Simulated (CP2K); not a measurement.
# C2H5BF (SMILES CC[B]F) at AM1

What is the vertical ionisation energy of C2H5BF at AM1? 

The calculation is run with CP2K 2026.2.

3 further runs of the same task are left out: 1 that didn't finish, 2 set aside as unsound or not needed.

### Step 1. The system as given

C2H5BF: 9 atoms, total charge 0, spin state doublet. As SMILES, `CC[B]F`. The shape is that of a GFN2-xTB optimisation. This is one conformer, not always the lowest.

Bond lengths: C1–C2 1.528 Å, C2–B3 1.583 Å, B3–F4 1.318 Å, C1–H5 1.087 Å, C1–H6 1.088 Å, C1–H7 1.087 Å, C2–H8 1.096 Å, C2–H9 1.096 Å. Some angles: C1–C2–B3 118.3°, C2–B3–F4 118.1°, C1–C2–H8 109.0°, C1–C2–H9 109.0°, B3–C2–H8 107.0°, B3–C2–H9 107.0°, C2–C1–H5 110.6°, C2–C1–H6 110.8°, C2–C1–H7 110.6°, H8–C2–H9 106.0°.

### Step 2. Energy and gradient at AM1

molecule.inp reads:

```
&GLOBAL
   PROJECT_NAME molecule
   RUN_TYPE ENERGY_FORCE
   PRINT_LEVEL MEDIUM
&END

&FORCE_EVAL
   METHOD QUICKSTEP
   &DFT
      MULTIPLICITY 2
      UKS T
      &QS
         METHOD AM1
         EPS_DEFAULT 1.0E-10
         &SE
            &COULOMB
               CUTOFF [angstrom] 50
               RC_RANGE [angstrom] 0
            &END
            &EXCHANGE
               CUTOFF [angstrom] 50
               RC_RANGE [angstrom] 0
            &END
         &END
      &END
      &POISSON
         PERIODIC NONE
         POISSON_SOLVER ANALYTIC
      &END
      &SCF
         SCF_GUESS ATOMIC
         EPS_SCF 1.0E-06
         MAX_SCF 80
         ADDED_MOS 4
         &DIAGONALIZATION
            ALGORITHM STANDARD
         &END
         &MIXING
            METHOD DIRECT_P_MIXING
            ALPHA 0.4
         &END
      &END
      &PRINT
         &MOMENTS
            PERIODIC F
            REFERENCE COM
            MAX_MOMENT 1
         &END
         &MO ON
            ENERGIES T
            OCCUPATION_NUMBERS T
            NDIGITS 6
            &EACH
               QS_SCF 0
            &END
            ADD_LAST NUMERIC
         &END
         &HIRSHFELD OFF
         &END
      &END
   &END
   # atoms, cell and kinds
   &SUBSYS
      &CELL
         ABC 10.1 12.6 9.8
         PERIODIC NONE
      &END
      &COORD
         UNIT bohr
         C      0.6615742     2.0150150    -0.2284490
         C     -0.6737063    -0.5315989     0.0328434
         B      1.0023485    -2.9754872     0.4480163
         F     -0.1567339    -5.1696293     0.6707205
         H      1.9423172     1.9978940    -1.8344894
         H     -0.7020333     3.5283832    -0.5073537
         H      1.7547808     2.4344964     1.4595489
         H     -2.0051317    -0.4338433     1.6167552
         H     -1.8234156    -0.8652300    -1.6575922
      &END
      &TOPOLOGY
         &CENTER_COORDINATES
         &END
      &END
   &END
   # extra output
   &PRINT
      &FORCES ON
      &END
   &END
&END
```

Started as:

```bash
$ OMP_NUM_THREADS=1 cp2k.psmp -i molecule.inp > molecule.out 2>&1
```

The log of the run:

```text
CP2K| version string:                                       CP2K version 2026.2
[...]
 GLOBAL| Method name                                                        CP2K
[...]
 GLOBAL| Run type                                                   ENERGY_FORCE
[...]
                             - Atoms:                                          9
[...]
                             - Spherical basis functions:                     21
[...]
 Number of electrons:                                                         12
[...]
     1 P_Mix/Diag. 0.40E+00    0.0     0.57149538       -26.2648717424 -2.63E+01
[...]
    18 DIIS/Diag.  0.28E-06    0.0     0.00000048       -32.3362501997 -1.44E-11
  *** SCF run converged in    18 steps ***
  Core-core repulsion energy [eV]:                           1297.89433508224624
  Core Hamiltonian energy [eV]:                             -1408.37993899687262
  Two-electron integral energy [eV]:                        -1538.85702550478709
  Electronic energy [eV]:                                   -2177.80845174926617
  Total energy [eV]:                                         -879.91411666701993
  Atomic reference energy [eV]:                               877.44299161627737
  Heat of formation [kcal/mol]:                               -56.98550194620390
[...]
 SE_DIPOLE| Moment [Debye]          0.27004877      -0.80426579       0.12067468
 SE_DIPOLE| Derivative [a.u.]       0.00000000       0.00000000       0.00000000
 ENERGY| Total FORCE_EVAL ( QS ) energy [hartree]            -32.336250199751269
 FORCES| Atomic forces [hartree/bohr]
 FORCES|   Atom     x               y               z               |f|
 FORCES|      1 -9.32203983E-03 -3.53962145E-02  4.14384131E-03   3.68369902E-02
 FORCES|      2  2.38874001E-02  2.33886284E-02 -1.71111200E-03   3.34748223E-02
 FORCES|      3 -4.92294312E-02 -2.94363887E-02  1.08786751E-03   5.73691671E-02
 FORCES|      4  3.38114508E-02  3.80095001E-02 -3.08331921E-03   5.09651171E-02
 FORCES|      5  1.30606482E-02 -1.46691076E-03 -1.72587113E-02   2.16932126E-02
 FORCES|      6 -1.59902569E-02  1.33483708E-02 -2.65211387E-03   2.09976433E-02
 FORCES|      7  1.09759622E-02  3.26057543E-03  1.83530061E-02   2.16318268E-02
 FORCES|      8 -4.41965333E-03 -3.89217103E-03  1.54515240E-02   1.65357771E-02
 FORCES|      9 -2.77408016E-03 -7.81538975E-03 -1.43309825E-02   1.65575632E-02
 FORCES| Sum    -2.49800181E-16  5.20417043E-17  5.55111512E-17
 FORCES| Total atomic force                                       2.61132068E-16
[...]
```

Wall time 1.1 s (1 thread of Intel Xeon 6975P-C (Granite Rapids), shared host); peak memory 0.18 GiB.

### Step 3. The singlet cation at the same level

qs.inp reads:

```
&GLOBAL
   PROJECT_NAME qs
   RUN_TYPE ENERGY_FORCE
   PRINT_LEVEL MEDIUM
&END GLOBAL
&FORCE_EVAL
   METHOD QUICKSTEP
   &DFT
      CHARGE 1
      MULTIPLICITY 1
      # Quickstep
      &QS
         METHOD AM1
         EPS_DEFAULT 1.0E-10
         &SE
            &COULOMB
               CUTOFF [angstrom] 50
               RC_RANGE [angstrom] 0
            &END COULOMB
            &EXCHANGE
               CUTOFF [angstrom] 50
               RC_RANGE [angstrom] 0
            &END EXCHANGE
         &END SE
      &END QS
      # no periodic images
      &POISSON
         PERIODIC NONE
         POISSON_SOLVER ANALYTIC
      &END POISSON
      &SCF
         SCF_GUESS ATOMIC
         EPS_SCF 1.0E-06
         MAX_SCF 100
         ADDED_MOS 4
         &DIAGONALIZATION
            ALGORITHM STANDARD
         &END DIAGONALIZATION
         &MIXING
            METHOD DIRECT_P_MIXING
            ALPHA 0.4
         &END MIXING
      &END SCF
      &PRINT
         &MOMENTS
            PERIODIC F
            REFERENCE COM
            MAX_MOMENT 1
         &END MOMENTS
         &MO ON
            ENERGIES T
            OCCUPATION_NUMBERS T
            NDIGITS 6
            &EACH
               QS_SCF 0
            &END EACH
            ADD_LAST NUMERIC
         &END MO
         &HIRSHFELD OFF
         &END HIRSHFELD
      &END PRINT
   &END DFT
   # atoms, cell and kinds
   &SUBSYS
      &CELL
         ABC [angstrom] 10.1 12.6 9.8
         PERIODIC NONE
      &END CELL
      &COORD
         UNIT bohr
         C      0.6615742     2.0150150    -0.2284490
         C     -0.6737063    -0.5315989     0.0328434
         B      1.0023485    -2.9754872     0.4480163
         F     -0.1567339    -5.1696293     0.6707205
         H      1.9423172     1.9978940    -1.8344894
         H     -0.7020333     3.5283832    -0.5073537
         H      1.7547808     2.4344964     1.4595489
         H     -2.0051317    -0.4338433     1.6167552
         H     -1.8234156    -0.8652300    -1.6575922
      &END COORD
      &TOPOLOGY
         &CENTER_COORDINATES
         &END CENTER_COORDINATES
      &END TOPOLOGY
   &END SUBSYS
   &PRINT
      &FORCES ON
      &END FORCES
   &END PRINT
&END FORCE_EVAL
```

Started as:

```bash
$ OMP_NUM_THREADS=1 cp2k.psmp qs.inp > qs.out
```

The log of the run:

```text
CP2K| version string:                                       CP2K version 2026.2
[...]
 GLOBAL| Method name                                                        CP2K
[...]
 GLOBAL| Run type                                                   ENERGY_FORCE
[...]
                             - Atoms:                                          9
[...]
                             - Spherical basis functions:                     21
[...]
 Number of electrons:                                                         22
[...]
     1 P_Mix/Diag. 0.40E+00    0.0     0.70825031       -25.7989567861 -2.58E+01
[...]
    16 DIIS/Diag.  0.80E-07    0.0     0.00000017       -32.0246029045 -2.36E-12
  *** SCF run converged in    16 steps ***
  Core-core repulsion energy [eV]:                           1297.89433508224624
  Core Hamiltonian energy [eV]:                             -1377.71382481439855
  Two-electron integral energy [eV]:                        -1583.22854551413707
  Electronic energy [eV]:                                   -2169.32809757146697
  Total energy [eV]:                                         -871.43376248922084
  Atomic reference energy [eV]:                               877.44299161627737
  Heat of formation [kcal/mol]:                               138.57612669668748
[...]
 SE_DIPOLE| Moment [Debye]         -0.82446366      -0.30887684      -0.00668426
 SE_DIPOLE| Derivative [a.u.]       0.00000000       0.00000000       0.00000000
 ENERGY| Total FORCE_EVAL ( QS ) energy [hartree]            -32.024602904539876
 FORCES| Atomic forces [hartree/bohr]
 FORCES|   Atom     x               y               z               |f|
 FORCES|      1 -5.53971692E-03 -4.03210492E-02  5.02058677E-03   4.10083134E-02
 FORCES|      2  4.70105778E-02  5.22312738E-02 -4.19834354E-03   7.03969209E-02
 FORCES|      3 -1.21822433E-01 -6.84093561E-02  2.11299785E-03   1.39731921E-01
 FORCES|      4  7.80046790E-02  6.39357528E-02 -3.99532264E-03   1.00937966E-01
 FORCES|      5  1.32948995E-02 -4.96365741E-05 -1.92894631E-02   2.34273388E-02
 FORCES|      6 -1.92394949E-02  1.46930472E-02 -3.02080277E-03   2.43960868E-02
 FORCES|      7  1.10076127E-02  5.15452212E-03  1.99599254E-02   2.33695370E-02
 FORCES|      8 -2.60845322E-03 -1.06421461E-02  2.42439007E-02   2.66050000E-02
 FORCES|      9 -1.07671306E-04 -1.65924079E-02 -2.08334787E-02   2.66336897E-02
 FORCES| Sum     5.82867088E-16  4.92661467E-16 -5.55111512E-17
 FORCES| Total atomic force                                       7.65199877E-16
[...]
```

Wall time 1.1 s (1 thread of Intel Xeon 6975P-C (Granite Rapids), shared host); peak memory 0.18 GiB.

### Step 4. Outcome

Level: AM1.

```
                                                 quantity           value
                             doublet C2H5BF: total energy    -32.33625 Eh
                            doublet C2H5BF: dipole moment          0.86 D
       doublet C2H5BF: HOMO energy (highest over α and β)        -8.83 eV
        doublet C2H5BF: LUMO energy (lowest over α and β)         0.27 eV
doublet C2H5BF: heat of formation at this unrelaxed shape  -57.0 kcal/mol
                 doublet C2H5BF: largest force on an atom      2.950 eV/Å
                             singlet cation: total energy    -32.02460 Eh
                              singlet cation: HOMO energy       -17.60 eV
                              singlet cation: LUMO energy        -8.09 eV
                            singlet cation: HOMO–LUMO gap         9.51 eV
singlet cation: heat of formation at this unrelaxed shape  138.6 kcal/mol
                 singlet cation: largest force on an atom      7.185 eV/Å
       vertical ionisation energy (to the singlet cation)        8.480 eV
```

In words: The vertical ionisation energy comes to 8.48 eV (196 kcal/mol). The largest force (doublet C2H5BF) is 2.95 eV/Å: the shape isn't a stationary point for this species at this level. Only the singlet of the ionised species was computed; a triplet could lie lower.
